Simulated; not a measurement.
# A free layer of NiO2, part 2 of 4

Aim: for NiO2, relax the free sheet, then compute the sheet's bands, levels and charges.

DFT PBE+D3(BJ), scalar-relativistic, plane waves, PAW.

### 3 A loose first relaxation

input.yaml reads:

```yaml
crystal:
  lattice:
    - [2.58463104, 0.0, 0.0]
    - [-1.29231552, 2.23835614, 0.0]
    - [0.0, 0.0, 32.0]
  atoms:
    - { symbol: Ni, position: [0.0, 0.0, 0.5] }
    - { symbol: O, position: [0.3333333333, 0.6666666667, 0.5342528657] }
    - { symbol: O, position: [0.6666666667, 0.3333333333, 0.4657471343] }
  periodic: [true, true, false]
basis:
  ecutwfc: 420
kpoints:
  mp_grid: { grid: [12, 12, 1] }
hamiltonian:
  xc: pbe
  dispersion: d3bj
scf:
  occupations: { method: gaussian, width: 0.1 }
output:
  forces: true
  stress: true
  eigenvalues: true
relax:
  adjacent_minimum: "off"
  f_tol: 0.05
  max_steps: 80
  cell: { stress_2d_tol: 0.02 }
```

The run is started by

```console
$ dft run input.yaml --threads 2 --pin off --max-ram 5120MiB --backend cpu --events-out ev --progress --plain --runs-dir out
```

Output:

```text
Warning: RAYON_NUM_THREADS=2 ignored (pool sized by the plan → 2); use --threads N
Engine: dft, x86_64-unknown-linux-gnu
Pseudopotentials: kind: paw
Pseudopotential: Ni, paw, valence charge 18, recommended cutoff 420 eV (normal), Ni.paw
Pseudopotential: O, paw, valence charge 6, recommended cutoff 420 eV (normal), O.paw
Functional definition: PBE
  parameter kappa = 0.804
  parameter beta = 0.06672455060314922
  exchange = pbe_x(kappa = kappa, mu = beta*pi^2/3)
  correlation = pbe_c(beta = beta)
Crystal: 3 atoms, lattice volume = 185.130 Å³
Basis set: ecut = 420 eV, 3713 PW (Γ), exchange–correlation on 36×36×432 points (8 copies of the dense FFT grid, shifted against one another)
Bands: 19, of which v1, the nominal top of the filled ones, is band 15 counted from 1 (14 counted from 0)
Symmetry: 12 space group operations
Space group: P-3m1 (ITA 164), of the structure as read, at distance tolerance 5.7e-5 Å
k-points: 19 of 144
Non-local potential: Ni, projectors of the file, l = 0: 3, l = 1: 2, l = 2: 3, l = 3: 1
Non-local potential: O, projectors of the file, l = 0: 2, l = 1: 2, l = 2: 1
PAW form: soft (Blöchl's): semilocal exchange-correlation on the pseudo side does not see the compensation charge
PAW one-centre angular grid: Ni, 590 points (default); XC on 64 Gauss nodes
PAW one-centre angular grid: O, 110 points (default); XC on 64 Gauss nodes
Initial density: superposition of atomic densities (neutral atoms: chi_scale 0, normalization atom), corrected by the library's trained network
Initial wavefunctions: pseudopotential atomic-orbital guess
Functional: x = pbe(κ = 0.804, μ = 0.2195149727645171), c = pbe(β = 0.06672455060314922)
SCF iter   1: F=—  HF=-6971.471338 eV  |F-HF|=—  |Δ(HF+E_count)|=         —  Δρ=3.66e-3  dr2=4.01e-3  ethr=1.77e-3  ⟨swp⟩=11.0  Hψ=2878  notcnv=0
preconditioner: auto → Resta (q_TF=auto, 2.014 Å⁻¹)  ε∞=2.0  [insulator: Δε(μ)=1.614 eV  Ē_g=12.502 eV  σ=0.100 eV  W_gap=1.00  n_scr=20 (ndim 8)  ℏωp=12.8 eV  f_vac=0.839  D(μ)=0.00/eV (n_scr^D=0)  ε∞_Penn≈2.0  vacuum switching on, ρ_ref=1.1e-2 e/Å³]
SCF iter   2: F=—  HF=-6971.471209 eV  |F-HF|=—  |Δ(HF+E_count)|=   1.29e-4  Δρ=1.77e-3  dr2=1.30e-3  ethr=1.34e-5  ⟨swp⟩=3.4  Hψ=1131  notcnv=0
SCF iter   3: F=—  HF=-6971.473631 eV  |F-HF|=—  |Δ(HF+E_count)|=   2.42e-3  Δρ=3.50e-3  dr2=1.73e-2  ethr=4.33e-6  ⟨swp⟩=3.2  Hψ=908  notcnv=0  recentre
SCF iter   4: F=—  HF=-6971.471815 eV  |F-HF|=—  |Δ(HF+E_count)|=   1.82e-3  Δρ=4.53e-4  dr2=1.25e-4  ethr=4.33e-6  ⟨swp⟩=2.6  Hψ=777  notcnv=0
SCF iter   5: F=—  HF=-6971.471907 eV  |F-HF|=—  |Δ(HF+E_count)|=   9.23e-5  Δρ=7.59e-5  dr2=2.94e-6  ethr=4.15e-7  ⟨swp⟩=3.7  Hψ=850  notcnv=0
SCF iter   6: F=—  HF=-6971.471950 eV  |F-HF|=—  |Δ(HF+E_count)|=   4.29e-5  Δρ=1.55e-5  dr2=3.73e-7  ethr=9.81e-9  ⟨swp⟩=2.7  Hψ=721  notcnv=0
iter 7 did not close the SCF: its close was put off until two iterations running show no level that it waits for move by more than its bar (scf_convergence_deferred on its scf_iter line)
SCF iter   7: F=-6971.471951 eV  HF=-6971.471951 eV  |F-HF|=1.62e-8  |Δ(HF+E_count)|=   1.01e-6  Δρ=4.55e-6  dr2=4.06e-8  ethr=3.33e-10  ⟨swp⟩=17.6  Hψ=2540  notcnv=0
iter 8 did not close the SCF: its close was put off until two iterations running show no level that it waits for move by more than its bar (scf_convergence_deferred on its scf_iter line)
SCF iter   8: F=-6971.471951 eV  HF=-6971.471951 eV  |F-HF|=3.26e-9  |Δ(HF+E_count)|=   1.82e-8  Δρ=1.38e-6  dr2=3.78e-9  ethr=1.35e-10  ⟨swp⟩=5.4  Hψ=1534  notcnv=0
SCF iter   9: F=-6971.471951 eV  HF=-6971.471951 eV  |F-HF|=1.26e-10  |Δ(HF+E_count)|=  2.36e-10  Δρ=1.96e-7  dr2=3.64e-11  ethr=1.26e-11  ⟨swp⟩=3.2  Hψ=1198  notcnv=0
SCF 1 converged in 9 iterations: F = -6971.471951 eV  dr2 = 3.64e-11
relax step   1: F+E_penalty+E_count = -6971.47195128 eV  Δ(F+E_penalty+E_count) = +0.000e0 eV  max|allowed force component| = 8.087e-1 eV/Å  Δτ_max = 0.0000 Å  P = +16.033 N/m  Ω = 185.130 Å³  fix = [c, alpha, beta]  reactions: c +0.000 N/m  (9 SCF iters, dr2 threshold 1.00e-7 eV, accepted)
Crystal: 3 atoms, lattice volume = 200.094 Å³
Basis set: ecut = 420 eV, 3989 PW (Γ), exchange–correlation on 36×36×432 points (8 copies of the dense FFT grid, shifted against one another)
Initial density: handed on by an earlier stage of this run
Initial wavefunctions: those handed on with the density
iter 1 solved again at ethr=1.16e-4 eV; its pass at ethr=3.10e-3 eV (dr2=3.47e-2 eV) is discarded
SCF iter   1: F=—  HF=-6971.878145 eV  |F-HF|=—  |Δ(HF+E_count)|=         —  Δρ=7.54e-3  dr2=3.59e-2  ethr=1.16e-4  ⟨swp⟩=2.9  Hψ=3019  notcnv=0
preconditioner: auto → Resta (q_TF=auto, 1.989 Å⁻¹)  ε∞=2.0  [insulator: Δε(μ)=1.550 eV  Ē_g=12.255 eV  σ=0.100 eV  W_gap=1.00  n_scr=20 (ndim 8)  ℏωp=12.3 eV  f_vac=0.845  D(μ)=0.00/eV (n_scr^D=0)  ε∞_Penn≈2.0  vacuum switching on, ρ_ref=1.1e-2 e/Å³]
SCF iter   2: F=—  HF=-6971.884172 eV  |F-HF|=—  |Δ(HF+E_count)|=   6.03e-3  Δρ=8.01e-3  dr2=8.27e-2  ethr=1.16e-4  ⟨swp⟩=2.2  Hψ=571  notcnv=0
SCF iter   3: F=—  HF=-6971.879345 eV  |F-HF|=—  |Δ(HF+E_count)|=   4.83e-3  Δρ=5.36e-3  dr2=3.97e-2  ethr=1.16e-4  ⟨swp⟩=2.9  Hψ=784  notcnv=0
SCF iter   4: F=—  HF=-6971.876433 eV  |F-HF|=—  |Δ(HF+E_count)|=   2.91e-3  Δρ=2.38e-3  dr2=7.32e-3  ethr=1.16e-4  ⟨swp⟩=1.9  Hψ=461  notcnv=0
SCF iter   5: F=—  HF=-6971.876212 eV  |F-HF|=—  |Δ(HF+E_count)|=   2.21e-4  Δρ=4.07e-4  dr2=1.34e-4  ethr=2.44e-5  ⟨swp⟩=2.6  Hψ=551  notcnv=0
SCF iter   6: F=—  HF=-6971.876239 eV  |F-HF|=—  |Δ(HF+E_count)|=   2.69e-5  Δρ=2.18e-4  dr2=5.42e-5  ethr=4.47e-7  ⟨swp⟩=3.4  Hψ=796  notcnv=0
SCF iter   7: F=—  HF=-6971.876233 eV  |F-HF|=—  |Δ(HF+E_count)|=   5.96e-6  Δρ=5.42e-5  dr2=2.92e-6  ethr=1.81e-7  ⟨swp⟩=1.9  Hψ=478  notcnv=0
iter 8 did not close the SCF: its close was put off until two iterations running show no level that it waits for move by more than its bar (scf_convergence_deferred on its scf_iter line)
SCF iter   8: F=-6971.876232 eV  HF=-6971.876232 eV  |F-HF|=4.17e-10  |Δ(HF+E_count)|=   3.86e-7  Δρ=6.19e-6  dr2=5.08e-8  ethr=1.00e-9  ⟨swp⟩=13.2  Hψ=2862  notcnv=0
SCF iter   9: F=-6971.876232 eV  HF=-6971.876232 eV  |F-HF|=2.45e-9  |Δ(HF+E_count)|=   4.78e-8  Δρ=2.47e-6  dr2=7.04e-9  ethr=1.69e-10  ⟨swp⟩=5.1  Hψ=1893  notcnv=0
SCF 2 converged in 9 iterations: F = -6971.876232 eV  dr2 = 7.04e-9
relax step   2: F+E_penalty+E_count = -6971.87623241 eV  Δ(F+E_penalty+E_count) = -4.043e-1 eV  max|allowed force component| = 5.298e-1 eV/Å  Δτ_max = 0.0661 Å  P = +6.785 N/m  Ω = 200.094 Å³  energy of the carried Pulay correction = -1.343e-2 eV  fix = [c, alpha, beta]  reactions: c +0.000 N/m  (9 SCF iters, dr2 threshold 3.00e-7 eV, accepted)
Crystal: 3 atoms, lattice volume = 214.164 Å³
Basis set: ecut = 420 eV, 4223 PW (Γ), exchange–correlation on 36×36×432 points (8 copies of the dense FFT grid, shifted against one another)
iter 1 solved again at ethr=1.40e-4 eV; its pass at ethr=3.10e-3 eV (dr2=4.21e-2 eV) is discarded
SCF iter   1: F=—  HF=-6972.001354 eV  |F-HF|=—  |Δ(HF+E_count)|=         —  Δρ=7.61e-3  dr2=4.32e-2  ethr=1.40e-4  ⟨swp⟩=2.2  Hψ=2923  notcnv=0
preconditioner: auto → Resta (q_TF=auto, 1.966 Å⁻¹)  ε∞=2.0  [insulator: Δε(μ)=1.398 eV  Ē_g=12.010 eV  σ=0.100 eV  W_gap=1.00  n_scr=20 (ndim 8)  ℏωp=11.9 eV  f_vac=0.849  D(μ)=0.00/eV (n_scr^D=0)  ε∞_Penn≈2.0  vacuum switching on, ρ_ref=1.0e-2 e/Å³]
SCF iter   2: F=—  HF=-6972.006879 eV  |F-HF|=—  |Δ(HF+E_count)|=   5.52e-3  Δρ=8.48e-3  dr2=9.94e-2  ethr=1.40e-4  ⟨swp⟩=2.3  Hψ=597  notcnv=0
SCF iter   3: F=—  HF=-6972.000775 eV  |F-HF|=—  |Δ(HF+E_count)|=   6.10e-3  Δρ=5.67e-3  dr2=4.83e-2  ethr=1.40e-4  ⟨swp⟩=3.0  Hψ=822  notcnv=0
SCF iter   4: F=—  HF=-6971.997034 eV  |F-HF|=—  |Δ(HF+E_count)|=   3.74e-3  Δρ=2.60e-3  dr2=9.64e-3  ethr=1.40e-4  ⟨swp⟩=1.9  Hψ=456  notcnv=0
SCF iter   5: F=—  HF=-6971.996600 eV  |F-HF|=—  |Δ(HF+E_count)|=   4.33e-4  Δρ=3.74e-4  dr2=1.12e-4  ethr=3.21e-5  ⟨swp⟩=2.4  Hψ=520  notcnv=0
SCF iter   6: F=—  HF=-6971.996694 eV  |F-HF|=—  |Δ(HF+E_count)|=   9.34e-5  Δρ=2.46e-4  dr2=8.94e-5  ethr=3.73e-7  ⟨swp⟩=3.1  Hψ=787  notcnv=0
SCF iter   7: F=—  HF=-6971.996683 eV  |F-HF|=—  |Δ(HF+E_count)|=   1.03e-5  Δρ=6.69e-5  dr2=4.91e-6  ethr=2.98e-7  ⟨swp⟩=2.8  Hψ=554  notcnv=0
SCF iter   8: F=—  HF=-6971.996682 eV  |F-HF|=—  |Δ(HF+E_count)|=   1.92e-6  Δρ=2.43e-5  dr2=1.24e-6  ethr=1.64e-8  ⟨swp⟩=3.1  Hψ=802  notcnv=0
SCF iter   9: F=-6971.996681 eV  HF=-6971.996681 eV  |F-HF|=2.00e-9  |Δ(HF+E_count)|=   2.61e-7  Δρ=4.53e-6  dr2=3.34e-8  ethr=1.00e-9  ⟨swp⟩=11.2  Hψ=2657  notcnv=0
SCF 3 converged in 9 iterations: F = -6971.996681 eV  dr2 = 3.34e-8
relax step   3: F+E_penalty+E_count = -6971.99668129 eV  Δ(F+E_penalty+E_count) = -1.204e-1 eV  max|allowed force component| = 2.398e-2 eV/Å  Δτ_max = 0.0698 Å  P = +0.177 N/m  Ω = 214.164 Å³  energy of the carried Pulay correction = -2.514e-2 eV  fix = [c, alpha, beta]  reactions: c +0.000 N/m  (9 SCF iters, dr2 threshold 3.00e-7 eV, accepted)
[... 12 lines left out ...]
relax step   4: F+E_penalty+E_count = -6971.99645687 eV  Δ(F+E_penalty+E_count) = +2.244e-4 eV  max|allowed force component| = 1.282e-3 eV/Å  Δτ_max = 0.0026 Å  P = -0.003 N/m  Ω = 214.621 Å³  energy of the carried Pulay correction = -2.551e-2 eV  fix = [c, alpha, beta]  reactions: c -0.000 N/m  (7 SCF iters, dr2 threshold 5.25e-8 eV, accepted)
[... 15 lines left out ...]
relax step   5: F+E_penalty+E_count = -6972.06512585 eV  Δ(F+E_penalty+E_count) = -6.867e-2 eV  max|allowed force component| = 1.090e-2 eV/Å  Δτ_max = 0.0000 Å  P = +1.874 N/m  Ω = 214.621 Å³  fix = [c, alpha, beta]  reactions: c +0.000 N/m  stress off target by 1.87e0 N/m on what of the cell is left free  SCF on the basis re-selected at this cell (its energy is not comparable with the rows above)  (10 SCF iters)
[... 14 lines left out ...]
relax step   6: F+E_penalty+E_count = -6972.06944562 eV  Δ(F+E_penalty+E_count) = -4.320e-3 eV  max|allowed force component| = 3.461e-2 eV/Å  Δτ_max = 0.0106 Å  P = +0.532 N/m  Ω = 217.867 Å³  energy of the carried Pulay correction = -2.772e-3 eV  fix = [c, alpha, beta]  reactions: c +0.000 N/m  (7 SCF iters, dr2 threshold 3.00e-7 eV, accepted)
[... 10 lines left out ...]
relax step   7: F+E_penalty+E_count = -6972.06900069 eV  Δ(F+E_penalty+E_count) = +4.449e-4 eV  max|allowed force component| = 4.221e-3 eV/Å  Δτ_max = 0.0008 Å  P = -0.008 N/m  Ω = 218.885 Å³  energy of the carried Pulay correction = -3.712e-3 eV  fix = [c, alpha, beta]  reactions: c -0.000 N/m  (5 SCF iters, dr2 threshold 3.00e-7 eV, accepted)
[... 11 lines left out ...]
relax step   8: F+E_penalty+E_count = -6972.07279403 eV  Δ(F+E_penalty+E_count) = -3.793e-3 eV  max|allowed force component| = 3.926e-3 eV/Å  Δτ_max = 0.0000 Å  P = +0.026 N/m  Ω = 218.885 Å³  fix = [c, alpha, beta]  reactions: c +0.000 N/m  stress off target by 2.60e-2 N/m on what of the cell is left free  SCF on the basis re-selected at this cell (its energy is not comparable with the rows above)  (8 SCF iters)
[... 13 lines left out ...]
relax step   9: F+E_penalty+E_count = -6972.07272575 eV  Δ(F+E_penalty+E_count) = +6.827e-5 eV  max|allowed force component| = 4.868e-4 eV/Å  Δτ_max = 0.0005 Å  P = +0.001 N/m  Ω = 218.977 Å³  energy of the carried Pulay correction = -7.241e-5 eV  fix = [c, alpha, beta]  reactions: c +0.000 N/m  (8 SCF iters, dr2 threshold 1.13e-9 eV, accepted)
iter 1 solved again at ethr=1.10e-7 eV; its pass at ethr=3.10e-3 eV (dr2=3.29e-5 eV) is discarded
SCF iter   1: F=—  HF=-6972.072725 eV  |F-HF|=—  |Δ(HF+E_count)|=         —  Δρ=1.85e-6  dr2=1.43e-9  ethr=1.10e-7  ⟨swp⟩=5.7  Hψ=4263  notcnv=0
eigensolver tolerance schedule: the retry pair's looser diagonalisation over-reported the residual by 23011.49 of it (diagonalisation noise at 4.37 of the residual, at the tolerance the schedule requests for it); recorded, not acted on — ethr = c·dr2/N_el stays at c = 1.0e-1
preconditioner: auto → Resta (q_TF=auto, 1.959 Å⁻¹)  ε∞=2.0  [insulator: Δε(μ)=1.319 eV  Ē_g=11.853 eV  σ=0.100 eV  W_gap=1.00  n_scr=18 (ndim 8)  ℏωp=11.8 eV  f_vac=0.848  D(μ)=0.00/eV (n_scr^D=0)  ε∞_Penn≈2.0  vacuum switching on, ρ_ref=1.0e-2 e/Å³]
SCF iter   2: F=—  HF=-6972.072787 eV  |F-HF|=—  |Δ(HF+E_count)|=   6.22e-5  Δρ=1.38e-6  dr2=2.07e-9  ethr=4.76e-12  ⟨swp⟩=6.6  Hψ=1585  notcnv=0
SCF iter   3: F=—  HF=-6972.072787 eV  |F-HF|=—  |Δ(HF+E_count)|=  2.36e-10  Δρ=1.50e-6  dr2=3.10e-9  ethr=4.76e-12  ⟨swp⟩=2.4  Hψ=615  notcnv=0
SCF iter   4: F=—  HF=-6972.072787 eV  |F-HF|=—  |Δ(HF+E_count)|=  2.26e-10  Δρ=4.05e-7  dr2=6.32e-11  ethr=4.76e-12  ⟨swp⟩=2.7  Hψ=531  notcnv=0
SCF iter   5: F=—  HF=-6972.072787 eV  |F-HF|=—  |Δ(HF+E_count)|=  6.00e-11  Δρ=1.56e-7  dr2=7.14e-12  ethr=1.00e-12  ⟨swp⟩=2.0  Hψ=493  notcnv=0
SCF iter   6: F=-6972.072787 eV  HF=-6972.072787 eV  |F-HF|=2.91e-11  |Δ(HF+E_count)|=  5.46e-12  Δρ=4.71e-8  dr2=1.71e-12  ethr=1.00e-12  ⟨swp⟩=15.5  Hψ=2693  notcnv=0
SCF 10 converged in 6 iterations: F = -6972.072787 eV  dr2 = 1.71e-12
relax step  10: F+E_penalty+E_count = -6972.07278705 eV  Δ(F+E_penalty+E_count) = -6.130e-5 eV  max|allowed force component| = 4.829e-4 eV/Å  Δτ_max = 0.0000 Å  P = +0.001 N/m  Ω = 218.977 Å³  fix = [c, alpha, beta]  reactions: c +0.000 N/m  stress off target by 1.35e-3 N/m on what of the cell is left free  SCF on the basis re-selected at this cell (its energy is not comparable with the rows above)  (6 SCF iters)
basis re-selected at this cell: Δ(F+E_penalty+E_count) = -6.130e-5 eV, ΔP = +0.000 N/m vs the last step (what re-selecting the basis moved, of the pressure what is left beyond the Pulay correction that the steps carried, after the strain that the cell walked since its last selection, with what the two solves' SCF thresholds leave and, on support functions, any second-order correction that the steps lacked; it is no measure of the basis error at this ecutwfc). This SCF's stress stands 1.35e-3 N/m from its target on what of the cell is left free (relax.cell.stress_2d_tol is 2.00e-2 N/m) and its largest allowed force component is 4.83e-4 eV/Å (relax.f_tol is 5.00e-2 eV/Å): within both
SCF converged after 6 iterations
Free energy (F): -6972.072787 eV
Harris-Foulkes:  -6972.072787 eV  (|F-HF|=2.91e-11)
Internal energy: -6972.072787 eV  (E = F + TS)
E sigma→0 (E₀):  -6972.072787 eV
Fermi energy:    -7.453367 eV
--- Per-component energies (eV) ---
  E_band       = -959.125779
  E_kinetic    = 623.114626
  E_local      = -89812.770321  (includes V_loc(G=0)·N_el)
  E_nonlocal   = 722.027282
  E_hartree    = 44189.800372
  E_xc         = -230.859859
  E_vxc        = -295.651112  (∫ρ·V_xc dr)
  E_paw        = -1934.113972  (= ΣΔE_a)
  E_vpaw       = -575.451797  (= ΣTr[D̂ρ^β])
  E_aug_tail   = 0.004815  (compensation charges beyond the density's cutoff)
  E_ewald      = 39471.036484
  E_disp       = -0.312214  (pairwise vdW)
  E_smearing   = -0.000000  (= −TS)
  E_closure    = 0.000000  (closes the sum)
  Σ components = -6972.072787   (vs F -6972.072787, Δ=0.00e0)
--- Forces (eV/Å), atoms counted from 1 ---
  atom   1  Ni     0.00000000     0.00000000     0.00000000
  atom   2  O      0.00000000     0.00000000     0.00048287
  atom   3  O      0.00000000    -0.00000000    -0.00048287
  max |Σ_I F_I| component: 1.08e-19 eV/Å
--- 2D stress c σ (N/m, compression-positive) ---
        0.001346      -0.000000      -0.000000
        0.000000       0.001346      -0.000000
       -0.000000      -0.000000       0.000000
  P = ½ c Tr σ = 0.0013 N/m
--- Band table (eV; the first three rows and the last of 19) ---
  k-point 0: bands = ["-112.1262", "-72.5585", "-72.5585", "-72.2813", "-27.4186", "-25.1406", "-13.3531", "-13.3531", "-13.2979", "-10.0337", "-10.0337", "-9.3079", "-9.0036", "-9.0036", "-8.1973", "-5.6963", "-5.6963", "-0.8263", "-0.3460"]
  k-point 1: bands = ["-112.1260", "-72.5617", "-72.5593", "-72.2809", "-27.3296", "-25.1439", "-13.4093", "-13.2965", "-13.2051", "-10.3193", "-10.2241", "-9.1899", "-9.1101", "-8.8712", "-8.1300", "-5.9258", "-5.7481", "-0.5970", "-0.1778"]
  k-point 2: bands = ["-112.1252", "-72.5705", "-72.5614", "-72.2796", "-27.0760", "-25.1564", "-13.5210", "-13.1409", "-12.9494", "-11.0825", "-10.5709", "-9.3228", "-8.8117", "-8.7129", "-8.1321", "-6.4474", "-5.8539", "0.0229", "0.3175"]
  k-point 18: bands = ["-112.1214", "-72.5919", "-72.5919", "-72.2736", "-25.4394", "-25.4394", "-13.4426", "-13.4426", "-12.9265", "-11.2930", "-11.2930", "-10.7109", "-9.7242", "-8.7180", "-8.7180", "-6.4414", "-6.4414", "6.3670", "6.3805"]
--- Relaxed structure (7 steps of the walk, 7 accepted, 3 SCFs on fresh bases) ---
  F+E_penalty+E_count = -6972.07278705 eV   max|allowed force component| = 4.829e-4 eV/Å   (the final SCF, on the basis selected at the relaxed cell)
  cell:  # Å, volume = 218.9768 Å³
    - [2.8109864625813854, -2.3290663802615434e-34, 6.514976089670141e-81]
    - [-1.4054932312906927, 2.434385686289635, 4.719058447838385e-80]
    - [8.066112015421875e-80, 7.212160262955516e-79, 32.0]
  atoms:
    - { symbol: Ni, position: [1.07821972599936e-34, -6.572664907915153e-35, 0.5] }
    - { symbol: O, position: [0.3333333333333333, 0.6666666666666666, 0.529551183666412] }
    - { symbol: O, position: [0.6666666666666666, 0.3333333333333333, 0.470448816333588] }
```

Run time: 40 s. Hardware: 2 threads of Intel Xeon Platinum 8488C (Sapphire Rapids), shared host; peak memory 0.52 GiB.

The steps of the relaxation:

```
step  E - E(step 1) (eV/cell)  largest force component (eV/Å)
   1                   0.0000                          0.8087
   2                  -0.4043                          0.5298
   3                  -0.5247                          0.0240
   4                  -0.5245                          0.0013
   5                  -0.5932                          0.0109
   6                  -0.5975                          0.0346
   7                  -0.5970                          0.0042
   8                  -0.6008                          0.0039
   9                  -0.6008                          0.0005
  10                  -0.6008                          0.0005
```

Step 1 is the start. Steps 5, 8, 10 each repeat the geometry before them on a plane-wave basis chosen anew, so the energy can jump there without any move.


|  | before | after | change |
| --- | --- | --- | --- |
| a (Å) | 2.585 | 2.811 | +8.8 % |
| b (Å) | 2.585 | 2.811 | +8.8 % |
| γ (°) | 120.00 | 120.00 | -0.0 % |
| thickness between outer atoms (Å) | 2.192 | 1.891 | -13.7 % |

From the log: gap on the mesh 1.32 eV; ionisation potential 8.11 eV; electron affinity 6.79 eV.

(Continued in part 3 of 4.)
